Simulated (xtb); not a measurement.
# C4H6O2 (gamma-butyrolactone): GFN0-xTB

Aim: the electronic atomisation energy of C4H6O2 (gamma-butyrolactone) at GFN0-xTB, from 4 runs. 

Program for the calculation: xtb 6.7.1.

10 further runs of the same task are left out: 10 set aside as unsound or not needed.

## Step 1: The structure to begin with

C4H6O2: 12 atoms, total charge 0, spin state singlet. SMILES: `O=C1CCCO1`. The coordinates come from a GFN2-xTB relaxation. This is one conformer, not always the lowest.

Bond lengths: O1–C2 1.195 Å, C2–C3 1.524 Å, C3–C4 1.524 Å, C4–C5 1.534 Å, C2–O6 1.341 Å, C5–O6 1.420 Å, C3–H7 1.092 Å, C3–H8 1.087 Å, C4–H9 1.091 Å, C4–H10 1.087 Å, C5–H11 1.096 Å, C5–H12 1.091 Å. Some angles: O1–C2–C3 127.2°, O1–C2–O6 123.1°, C3–C2–O6 109.7°, C2–C3–C4 103.2°, C3–C4–C5 102.1°, C4–C5–O6 106.2°, C2–O6–C5 111.5°, C2–C3–H7 107.8°, C2–C3–H8 110.7°, C4–C3–H7 112.2°.

## Step 2: Energy and gradient at GFN0-xTB

The input, .CHRG:

```
0
```

The input, .UHF:

```
0
```

The input, start.xyz:

```xyz
12

O     -1.44629    -0.73664     2.05674
C     -0.87862    -0.40271     1.05976
C      0.61837    -0.47302     0.78366
C      0.78861     0.42129    -0.43854
C     -0.60795     0.37216    -1.07093
O     -1.51230     0.09715    -0.01126
H      0.86952    -1.51407     0.57043
H      1.18508    -0.15596     1.65566
H      1.02854     1.44054    -0.13368
H      1.55463     0.07195    -1.12654
H     -0.68919    -0.43290    -1.81080
H     -0.91040     1.31222    -1.53451
```

Command:

```
xtb start.xyz --gfn 0 --grad > xtb.out 2> xtb.err
```

The log of the run:

```text
* xtb version 6.7.1
[...]
          :  # basis functions                  36          :
[...]
          :  # electrons                        34          :
[...]
 Zeroth order Hamiltonian       ...        0 min,  0.000 sec ( 11.826%)
[...]
         ::                     SUMMARY                     ::
         :::::::::::::::::::::::::::::::::::::::::::::::::::::
         :: total energy             -18.329790172926 Eh    ::
         :: gradient norm              0.034130410468 Eh/a0 ::
         :: HOMO-LUMO gap              4.615487294562 eV    ::
         ::.................................................::
         :: H0 energy                -18.436177413525 Eh    ::
         :: repulsion energy           0.205192921399 Eh    ::
         :: electrostat energy        -0.058506013325 Eh    ::
         :: -> Gsolv                   0.000000000000 Eh    ::
         ::    -> Gsasa                0.000000000000 Eh    ::
         ::    -> Gshift               0.000000000000 Eh    ::
         :: dispersion energy         -0.003173194061 Eh    ::
         :: short-range corr.         -0.037126473413 Eh    ::
         :: add. restraining           0.000000000000 Eh    ::
         :: total charge              -0.000000000000 e     ::
         :::::::::::::::::::::::::::::::::::::::::::::::::::::
[...]
        17        2.0000           -0.4069241             -11.0730 (HOMO)
        18                         -0.2373081              -6.4575 (LUMO)
[...]
          | TOTAL ENERGY              -18.329790172926 Eh   |
          | GRADIENT NORM               0.034130410468 Eh/α |
          | HOMO-LUMO GAP               4.615487294562 eV   |
           -------------------------------------------------
[...]
```

Standard error:

```text
normal termination of xtb
```

Run time: 0.038 s. Hardware: 1 thread of Intel Xeon Platinum 8259CL at 2.50GHz (Skylake/Cascade Lake), shared host.

## Step 3: The C atom: a single-point energy at GFN0-xTB

.CHRG is that of step 2.

The input, .UHF:

```
2
```

The input, start.xyz:

```xyz
1

C      0.00000000     0.00000000     0.00000000
```

Command:

```
xtb start.xyz --gfn 0 --sp > out.txt
```

The log of the run:

```text
* xtb version 6.7.1
[...]
          :  # basis functions                   4          :
[...]
          :  # electrons                         4          :
[...]
 Zeroth order Hamiltonian       ...        0 min,  0.000 sec ( 22.096%)
[...]
         ::                     SUMMARY                     ::
         :::::::::::::::::::::::::::::::::::::::::::::::::::::
         :: total energy              -1.879860475670 Eh    ::
         :: gradient norm              0.000000000000 Eh/a0 ::
         :: HOMO-LUMO gap              0.000000000000 eV    ::
         ::.................................................::
         :: H0 energy                 -1.879860475670 Eh    ::
         :: repulsion energy           0.000000000000 Eh    ::
         :: electrostat energy         0.000000000000 Eh    ::
         :: -> Gsolv                   0.000000000000 Eh    ::
         ::    -> Gsasa                0.000000000000 Eh    ::
         ::    -> Gshift               0.000000000000 Eh    ::
         :: dispersion energy          0.000000000000 Eh    ::
         :: short-range corr.          0.000000000000 Eh    ::
         :: add. restraining           0.000000000000 Eh    ::
         :: total charge               0.000000000000 e     ::
         :::::::::::::::::::::::::::::::::::::::::::::::::::::
[...]
         3        0.6667           -0.3600528              -9.7975 (HOMO)
         4        0.6667           -0.3600528              -9.7975 (LUMO)
[...]
          | TOTAL ENERGY               -1.879860475670 Eh   |
          | GRADIENT NORM               0.000000000000 Eh/α |
          | HOMO-LUMO GAP               0.000000000000 eV   |
           -------------------------------------------------
[...]
```

Standard error:

```text
normal termination of xtb
```

Run time: 0.03 s. Hardware: 1 thread of Intel Xeon Platinum 8259CL at 2.50GHz (Skylake/Cascade Lake), shared host.

## Step 4: The H atom: a single-point energy at GFN0-xTB

.CHRG is that of step 3.

The input, .UHF:

```
1
```

The input, mol.coord:

```
$coord
      0.000000000000      0.000000000000      0.000000000000  h
$end
```

Run the same way, it converges to -0.43814 Eh (log not shown).

## Step 5: The O atom: a single-point energy at GFN0-xTB

The input, detailed.inp:

```
$chrg 0
$spin 2
$end
```

The input, mol.xyz:

```xyz
1

O      0.00000     0.00000     0.00000
```

Command:

```
xtb mol.xyz --scc --gfn 0 --input detailed.inp --parallel 1 > mol.out 2> xtb.err
```

The log of the run:

```text
* xtb version 6.7.1
[...]
          :  # basis functions                   4          :
[...]
          :  # electrons                         6          :
[...]
 Zeroth order Hamiltonian       ...        0 min,  0.000 sec ( 20.074%)
[...]
         ::                     SUMMARY                     ::
         :::::::::::::::::::::::::::::::::::::::::::::::::::::
         :: total energy              -3.060335726782 Eh    ::
         :: gradient norm              0.000000000000 Eh/a0 ::
         :: HOMO-LUMO gap              0.000000000000 eV    ::
         ::.................................................::
         :: H0 energy                 -3.060335726782 Eh    ::
         :: repulsion energy           0.000000000000 Eh    ::
         :: electrostat energy         0.000000000000 Eh    ::
         :: -> Gsolv                   0.000000000000 Eh    ::
         ::    -> Gsasa                0.000000000000 Eh    ::
         ::    -> Gshift               0.000000000000 Eh    ::
         :: dispersion energy          0.000000000000 Eh    ::
         :: short-range corr.          0.000000000000 Eh    ::
         :: add. restraining           0.000000000000 Eh    ::
         :: total charge               0.000000000000 e     ::
         :::::::::::::::::::::::::::::::::::::::::::::::::::::
[...]
         4        1.3333           -0.4351133             -11.8400 (HOMO)
      -------------------------------------------------------------
[...]
          | TOTAL ENERGY               -3.060335726782 Eh   |
          | GRADIENT NORM               0.000000000000 Eh/α |
          | HOMO-LUMO GAP              11.840036300000 eV   |
           -------------------------------------------------
[...]
```

Standard error:

```text
normal termination of xtb
```

Wall time 0.034 s (1 thread of Intel Xeon Platinum 8259CL at 2.50GHz (Skylake/Cascade Lake), shared host).

## Step 6: Summary of results

Level: GFN0-xTB.

```
                                quantity         value
                  molecule: total energy  -18.32979 Eh
                 molecule: dipole moment        4.52 D
                   molecule: HOMO energy     -11.07 eV
                   molecule: LUMO energy      -6.46 eV
                 molecule: HOMO–LUMO gap       4.62 eV
             molecule: dispersion energy  -8.33 kJ/mol
      molecule: largest force on an atom    1.412 eV/Å
molecule: mean polarisability (D4 model)    53.8 bohr³
                    C atom: total energy   -1.87986 Eh
                   C atom: dipole moment        0.00 D
     C atom: HOMO energy (partly filled)      -9.80 eV
                     C atom: LUMO energy      -9.80 eV
  C atom: mean polarisability (D4 model)    12.3 bohr³
                    H atom: total energy   -0.43814 Eh
                   H atom: dipole moment        0.00 D
     H atom: HOMO energy (partly filled)     -11.92 eV
  H atom: mean polarisability (D4 model)     5.0 bohr³
                    O atom: total energy   -3.06034 Eh
                   O atom: dipole moment        0.00 D
     O atom: HOMO energy (partly filled)     -11.84 eV
  O atom: mean polarisability (D4 model)     5.2 bohr³
           electronic atomisation energy     56.078 eV
```

**Reading.** The method runs without spin polarisation, so open shells lack the exchange term that lowers high spin: such energies come out too high. The largest force (molecule) is 1.41 eV/Å: the shape isn't a stationary point for this species at this level. Taking the molecule apart into free atoms costs 56.08 eV (5411 kJ/mol), before zero-point energy and without spin-orbit coupling. Tight-binding and semi-empirical models aren't fitted to free atoms, so this value can be far from the true one.
